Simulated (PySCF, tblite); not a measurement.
# C₆H₁₀FGeN: geometry, infrared bands and NMR shifts

Aim: predict the infrared bands and NMR shifts of C₆H₁₀FGeN (`[NH2][Ge@H]1[CH]=CC(F)=CC[CH2]1`).

Programs: tblite 0.8.0 and PySCF 2.14.0, with density-fitted response routines of our own. Each step states its level of theory. These are calculated values for one molecule in the gas phase, unless marked as measured. Atoms are numbered from 0 throughout.

## Step 1: The starting structure

19 atoms, charge 0, multiplicity 1; geometry from: force field or distance geometry start.

Bonds of the start (Å): N0–Ge1 1.85, Ge1–C2 1.92, C2–C3 1.35, C3–C4 1.49, C4–F5 1.37, C4–C6 1.33, C6–C7 1.48, C7–C8 1.52, C8–Ge1 1.93, N0–H9 1.04, N0–H10 1.04, Ge1–H11 1.58, C2–H12 1.09, C3–H13 1.07, C6–H14 1.10, C7–H15 1.13, C7–H16 1.12, C8–H17 1.13, C8–H18 1.11.

## Step 2: Optimising the geometry with GFN2-xTB

The job: settings as JSON, then the geometry in Å.

```
{"job": {"kind": "relax", "xc": "GFN2-xTB", "basis": "xTB"}, "charge": 0, "multiplicity": 1}
N      2.936900     0.044200    -0.709500
Ge     1.413100     0.081100     0.331200
C      0.342500     1.654500     0.087400
C     -1.005000     1.769400     0.148400
C     -2.002000     0.709700     0.456800
F     -3.114300     1.103300     1.157100
C     -1.928800    -0.567300     0.089600
C     -0.892100    -1.321600    -0.659700
C      0.322200    -1.512600     0.226000
H      2.805400     0.437900    -1.662500
H      3.742800     0.547900    -0.292100
H      1.898300     0.153400     1.831500
H      0.871700     2.577900    -0.138200
H     -1.431500     2.740900    -0.021900
H     -2.810700    -1.123300     0.442800
H     -1.351000    -2.340000    -0.850900
H     -0.623900    -0.819600    -1.626800
H     -0.095400    -1.722900     1.251900
H      0.912000    -2.403700    -0.068600
```

Run with:

```
$ OMP_NUM_THREADS=1 python probes_run.py task.json out
```

The driver reads the jobs from task.json and runs them one after another.

Output:

```text
step      E/eV     max force
  0    -746.96044    1.643
  1    -747.14836    0.873
  2    -747.20371    0.605
  3    -747.23658    0.395
  4    -747.26283    0.472
  5    -747.28347    0.321
  6    -747.29899    0.312
  7    -747.31020    0.250
  8    -747.31917    0.250
  9    -747.32486    0.168
 10    -747.32831    0.140
 11    -747.33102    0.135
 12    -747.33476    0.161
 13    -747.33971    0.183
 14    -747.34467    0.160
 15    -747.34871    0.136
 16    -747.35242    0.140
 17    -747.35658    0.189
 18    -747.36061    0.170
 19    -747.36350    0.101
 20    -747.36555    0.092
 21    -747.36746    0.104
 22    -747.36944    0.115
 23    -747.37119    0.105
 24    -747.37253    0.080
 25    -747.37367    0.070
 26    -747.37480    0.081
 27    -747.37590    0.083
 28    -747.37681    0.066
 29    -747.37760    0.058
 30    -747.37845    0.071
 31    -747.37941    0.087
 32    -747.38035    0.081
 33    -747.38116    0.069
 34    -747.38190    0.063
 35    -747.38267    0.074
 36    -747.38356    0.091
 37    -747.38445    0.084
 38    -747.38526    0.063
 39    -747.38602    0.057
 40    -747.38676    0.071
 41    -747.38760    0.077
 42    -747.38860    0.116
 43    -747.38968    0.092
 44    -747.39073    0.104
 45    -747.39187    0.078
 46    -747.39270    0.066
 47    -747.39328    0.090
 48    -747.39380    0.060
 49    -747.39427    0.066
 50    -747.39474    0.095
 51    -747.39530    0.082
 52    -747.39585    0.080
 53    -747.39643    0.062
 54    -747.39667    0.050
 55    -747.39700    0.049
 56    -747.39726    0.057
 57    -747.39754    0.046
 58    -747.39784    0.069
 59    -747.39816    0.049
 60    -747.39845    0.034
 61    -747.39863    0.039
 62    -747.39877    0.032
 63    -747.39892    0.044
 64    -747.39903    0.034
 65    -747.39910    0.020
 66    -747.39915    0.017
 67    -747.39919    0.016
 68    -747.39921    0.016
 69    -747.39924    0.009
```

Hardware: 1 thread of Intel Xeon at 2.50GHz, shared host.

Step by step: (not every step is listed)

| step | energy from step 0 (eV) | largest force (eV/Å) |
| --- | --- | --- |
| 0 | 0.0000 | 1.6429 |
| 1 | -0.1879 | 0.8733 |
| 2 | -0.2433 | 0.6046 |
| 3 | -0.2761 | 0.3947 |
| 4 | -0.3024 | 0.4722 |
| 5 | -0.3230 | 0.3213 |
| 6 | -0.3386 | 0.3117 |
| 7 | -0.3498 | 0.2496 |
| 8 | -0.3587 | 0.2503 |
| 13 | -0.3793 | 0.1832 |
| 18 | -0.4002 | 0.1704 |
| 23 | -0.4108 | 0.1052 |
| 28 | -0.4164 | 0.0657 |
| 33 | -0.4207 | 0.0690 |
| 38 | -0.4248 | 0.0631 |
| 43 | -0.4292 | 0.0915 |
| 48 | -0.4334 | 0.0596 |
| 53 | -0.4360 | 0.0624 |
| 58 | -0.4374 | 0.0685 |
| 63 | -0.4385 | 0.0439 |
| 64 | -0.4386 | 0.0340 |
| 65 | -0.4387 | 0.0196 |
| 66 | -0.4387 | 0.0168 |
| 67 | -0.4388 | 0.0161 |
| 68 | -0.4388 | 0.0161 |
| 69 | -0.4388 | 0.0090 |

Distances of close pairs at the start and the end, largest changes first:

| bond | before (Å) | after (Å) | change (Å) |
| --- | --- | --- | --- |
| Ge1–H11 | 1.578 | 1.512 | -0.066 |
| Ge1–C2 | 1.919 | 1.970 | +0.052 |
| Ge1–C8 | 1.934 | 1.985 | +0.051 |
| C7–H15 | 1.133 | 1.092 | -0.041 |
| C8–H17 | 1.127 | 1.089 | -0.038 |
| C3–C4 | 1.487 | 1.450 | -0.038 |
| N0–H9 | 1.039 | 1.011 | -0.028 |
| N0–H10 | 1.038 | 1.010 | -0.028 |

The final coordinates are the input of the step that follows.

## Step 3: Harmonic vibrations with GFN2-xTB

The job: settings as JSON, then the geometry in Å.

```
{"job": {"kind": "ir", "xc": "GFN2-xTB", "basis": "xTB"}, "charge": 0, "multiplicity": 1}
N      2.869400    -0.011550    -0.552975
Ge     1.397547     0.113768     0.517239
C      0.295315     1.688674     0.084503
C     -1.032563     1.790244     0.130864
C     -1.968681     0.726637     0.436646
F     -3.078044     1.191101     1.083544
C     -1.943748    -0.569798     0.134926
C     -0.868225    -1.258607    -0.634239
C      0.356101    -1.553146     0.238707
H      2.688715    -0.213324    -1.527125
H      3.531405     0.750434    -0.510981
H      1.983733     0.279914     1.901108
H      0.848335     2.587948    -0.163727
H     -1.513690     2.751415    -0.025682
H     -2.780969    -1.171382     0.460682
H     -1.266625    -2.191688    -1.038052
H     -0.559404    -0.626060    -1.473734
H      0.036150    -1.988699     1.184063
H      0.995446    -2.286631    -0.253228
```

Output:

```text
mode    cm-1     km/mol
  1      30.4      0.79
  2     123.2      0.95
  3     133.4      4.10
  4     183.0      2.78
  5     187.7      3.50
  6     190.1     32.11
  7     236.9      1.97
  8     295.2     10.34
  9     339.1      9.08
 10     385.4      3.42
 11     478.0     24.31
 12     500.4      4.55
 13     523.2     83.20
 14     536.4    136.80
 15     564.7     46.69
 16     606.3     62.52
 17     633.5     39.03
 18     644.7     54.49
 19     670.3    119.52
 20     753.1     41.57
 21     770.0    101.74
 22     805.4     95.44
 23     826.8     25.19
 24     848.5     19.23
 25     934.9      1.24
 26     957.6      4.04
 27    1003.6     10.49
 28    1088.7      6.92
 29    1101.9    121.29
 30    1153.9      6.48
 31    1181.7     25.10
 32    1195.3      7.01
 33    1264.1      0.55
 34    1285.7      2.16
 35    1320.9      4.97
 36    1348.8     21.91
 37    1457.2      2.95
 38    1479.2      0.46
 39    1499.2     29.59
 40    1635.8      9.08
 41    1691.8     15.66
 42    1918.4    454.68
 43    2919.5     30.32
 44    2968.2     19.18
 45    2975.9     61.85
 46    2992.5     29.04
 47    3001.6     21.41
 48    3017.0     63.23
 49    3077.6     20.70
 50    3416.7      2.75
 51    3444.0      1.79
```

Which atoms move in the most intense modes:

| cm⁻¹ | km/mol | atoms |
| --- | --- | --- |
| 523 | 83.2 | N0 26 %, C2 22 %, C8 12 % |
| 536 | 136.8 | N0 19 %, C8 18 %, H9 16 %, H10 12 % |
| 670 | 119.5 | H11 36 %, H10 28 %, N0 19 % |
| 770 | 101.7 | C8 17 %, H18 17 %, H17 14 %, H12 13 % |
| 805 | 95.4 | H9 33 %, H10 26 %, H11 16 %, N0 12 % |
| 1102 | 121.3 | C4 46 %, F5 16 % |
| 1918 | 454.7 | H11 99 % |
| 3017 | 63.2 | H13 56 %, H12 36 % |

## Step 4: Nuclear shieldings: PBE0/pcSseg-1

The job, as its differences from that of step 3:

```diff
@@ -1,2 +1,2 @@
-{"job": {"kind": "ir", "xc": "GFN2-xTB", "basis": "xTB"}, "charge": 0, "multiplicity": 1}
+{"job": {"kind": "nmr", "xc": "PBE0", "basis": "pcSseg-1"}, "charge": 0, "multiplicity": 1}
 N      2.869400    -0.011550    -0.552975
```

Level: GIAO PBE0/pcSseg-1 NMR shielding, non-relativistic, gas phase.

Output:

```text
coarse grid: 73640 points
cycle   1  E = -2465.1353629615  dE =  5.119e-01  |g| = 1.064e+00  |ddm| = 4.181e+00
cycle   2  E = -2465.0461934575  dE =  8.917e-02  |g| = 1.240e+00  |ddm| = 1.394e+00
cycle   3  E = -2465.2583728349  dE = -2.122e-01  |g| = 1.642e-01  |ddm| = 9.235e-01
cycle   4  E = -2465.2634824357  dE = -5.110e-03  |g| = 7.600e-02  |ddm| = 2.018e-01
cycle   5  E = -2465.2647220178  dE = -1.240e-03  |g| = 1.550e-02  |ddm| = 7.156e-02
cycle   6  E = -2465.2647732014  dE = -5.118e-05  |g| = 5.584e-03  |ddm| = 1.653e-02
cycle   7  E = -2465.2647799438  dE = -6.742e-06  |g| = 1.167e-03  |ddm| = 5.726e-03
final grid: 156608 points
cycle   8  E = -2465.2647195535  dE =  8.894e-08  |g| = 1.591e-03  |ddm| = 4.871e-03
cycle   9  E = -2465.2647189102  dE =  6.433e-07  |g| = 2.357e-03  |ddm| = 3.683e-03
cycle  10  E = -2465.2647200684  dE = -1.158e-06  |g| = 2.525e-04  |ddm| = 2.230e-03
cycle  11  E = -2465.2647200839  dE = -1.552e-08  |g| = 3.755e-05  |ddm| = 2.297e-04
cycle  12  E = -2465.2647200842  dE = -2.938e-10  |g| = 9.968e-06  |ddm| = 3.881e-05
converged SCF energy = -2465.2647200842

GIAO shielding tensors (ppm)
atom      isotropic    diamagn.    paramagn.     s11        s22        s33       span
  0 N      256.997     318.713     -61.716    225.047    256.965    288.980     63.933
  1 Ge    1366.147    2754.714   -1388.567   1270.826   1387.519   1440.095    169.269
  2 C       37.461     263.141    -225.680    -78.178     31.065    159.495    237.673
  3 C       43.803     255.288    -211.485    -63.904     52.602    142.713    206.617
  4 C       17.173     252.734    -235.561    -78.292     58.741     71.072    149.364
  5 F      273.757     477.764    -204.007    196.703    294.207    330.362    133.660
  6 C       66.626     259.484    -192.858    -24.870     73.486    151.263    176.133
  7 C      161.163     250.322     -89.158    150.587    163.572    169.331     18.745
  8 C      155.838     252.078     -96.240    118.949    166.810    181.754     62.805
  9 H       31.755      32.691      -0.935     23.553     28.759     42.954     19.401
 10 H       31.708      30.279       1.429     23.093     26.796     45.236     22.143
 11 H       26.849      28.715      -1.866     20.026     21.633     38.888     18.862
 12 H       25.074      31.862      -6.789     22.690     24.009     28.523      5.832
 13 H       24.766      28.834      -4.068     21.976     24.129     28.192      6.217
 14 H       25.670      29.944      -4.273     22.258     26.485     28.267      6.010
 15 H       29.241      30.438      -1.197     23.670     27.535     36.517     12.847
 16 H       29.692      32.935      -3.243     26.061     28.465     34.549      8.488
 17 H       30.026      31.627      -1.602     25.459     28.892     35.726     10.267
 18 H       30.185      31.413      -1.229     24.018     29.006     37.530     13.512
```

It took 2.6 min on 1 thread of Intel Xeon at 2.50GHz, shared host; peak memory 1.1 GiB.

The references, computed at this level on geometries of the same kind, shield at (ppm): 1H TMS 31.72, 13C TMS 186.9, 19F CFCl3 170.9, 15N NH3 267.7, 73Ge GeMe4 1331. Their shielding less the atom's gives the shift. The references are single molecules in the gas phase, so shifts against H2O, NH3, PH3, H3PO4 or CFCl3 are not on the usual liquid scales and can be off by tens of ppm. Atoms listed in one row are averaged.

| atoms | environment | σ (ppm) | δ (ppm) |
| --- | --- | --- | --- |
| C4 | fully substituted alkene carbon | 17.2 | 169.8 |
| C2 | alkene CH | 37.5 | 149.5 |
| C3 | alkene CH | 43.8 | 143.1 |
| C6 | alkene CH | 66.6 | 120.3 |
| C8 | sp3 CH2 bonded to Ge | 155.8 | 31.1 |
| C7 | allylic sp3 CH2 | 161.2 | 25.8 |
| H13 | hydrogen on an alkene CH | 24.77 | 6.95 |
| H12 | hydrogen on an alkene CH | 25.07 | 6.64 |
| H14 | hydrogen on an alkene CH | 25.67 | 6.05 |
| H11 | hydrogen on a germanium bonded to 2 C, N, in a 7-membered ring | 26.85 | 4.87 |
| H15 | hydrogen on an allylic sp3 CH2 | 29.24 | 2.48 |
| H16 | hydrogen on an allylic sp3 CH2 | 29.69 | 2.03 |
| H17 | hydrogen on an sp3 CH2 bonded to Ge | 30.03 | 1.69 |
| H18 | hydrogen on an sp3 CH2 bonded to Ge | 30.18 | 1.53 |
| H9, H10 | hydrogen on a nitrogen bonded to Ge | 31.73 | -0.01 |
| N0 | nitrogen bonded to Ge, 2 H | 257.0 | 10.7 |
| Ge1 | germanium bonded to 2 C, N, H, in a 7-membered ring | 1366 | -35 |
| F5 | vinylic fluorine | 273.8 | -102.8 |

The run also stored atomic charges by several schemes (e):

| atoms | Mulliken | IAO | Hirshfeld | ESP fit |
| --- | --- | --- | --- | --- |
| N0 | -0.67 | -0.81 | -0.33 | -1.07 |
| Ge1 | 0.88 | 0.89 | 0.41 | 0.77 |
| C2 | -0.44 | -0.41 | -0.13 | -0.47 |
| C3 | -0.12 | -0.16 | -0.06 | -0.09 |
| C4 | 0.25 | 0.27 | 0.08 | 0.28 |
| F5 | -0.30 | -0.29 | -0.10 | -0.21 |
| C6 | -0.21 | -0.20 | -0.07 | -0.49 |
| C7 | -0.17 | -0.25 | -0.07 | 0.21 |
| C8 | -0.47 | -0.50 | -0.15 | -0.35 |

Mayer bond orders: N0–Ge1 0.96, Ge1–C2 0.81, C2–C3 1.82, C3–C4 1.11, C4–F5 0.86, C4–C6 1.84, C6–C7 1.04, C7–C8 1.00, C8–Ge1 0.94.

Ring of atoms Ge1, C2, C3, C4, C6, C7, C8: NICS(0) -1.3, NICS(1) -2.8, NICS(1)zz 2.1 ppm (means of both faces).

## Step 5: Results

```
                                                              quantity                                                      value
                             strongest single infrared mode (GFN2-xTB)                                      1918 cm⁻¹, 455 km/mol
                                          zero-point energy (GFN2-xTB)                                              89.5 kcal/mol
                                13C shifts against TMS (PBE0/pcSseg-1)                 169.8, 149.5, 143.1, 120.3, 31.1, 25.8 ppm
1H shifts against TMS (PBE0/pcSseg-1, means over atoms taken as alike)  6.95, 6.64, 6.05, 4.87, 2.48, 2.03, 1.69, 1.53, -0.01 ppm
                                15N shifts against NH3 (PBE0/pcSseg-1)                                                   10.7 ppm
                             73Ge shifts against GeMe4 (PBE0/pcSseg-1)                                                    -35 ppm
                              19F shifts against CFCl3 (PBE0/pcSseg-1)                                                 -102.8 ppm
```

**Reading.** Relaxing lowered the energy by 0.439 eV in 69 steps; the close pair that moved most is Ge1–H11, from 1.578 to 1.512 Å. All 51 modes are real, so the xTB geometry is a minimum. The strongest single mode, at 1918 cm⁻¹, moves mainly H11. Unscaled tight-binding wavenumbers are off by several per cent, some by more. Its intensities can rank the bands wrongly. At PBE0/pcSseg-1: The widest tensor belongs to C2: span 238 ppm, with a paramagnetic part of -226 ppm. Spin-orbit coupling is left out, which matters for shieldings and couplings at and beside the heavy atoms.
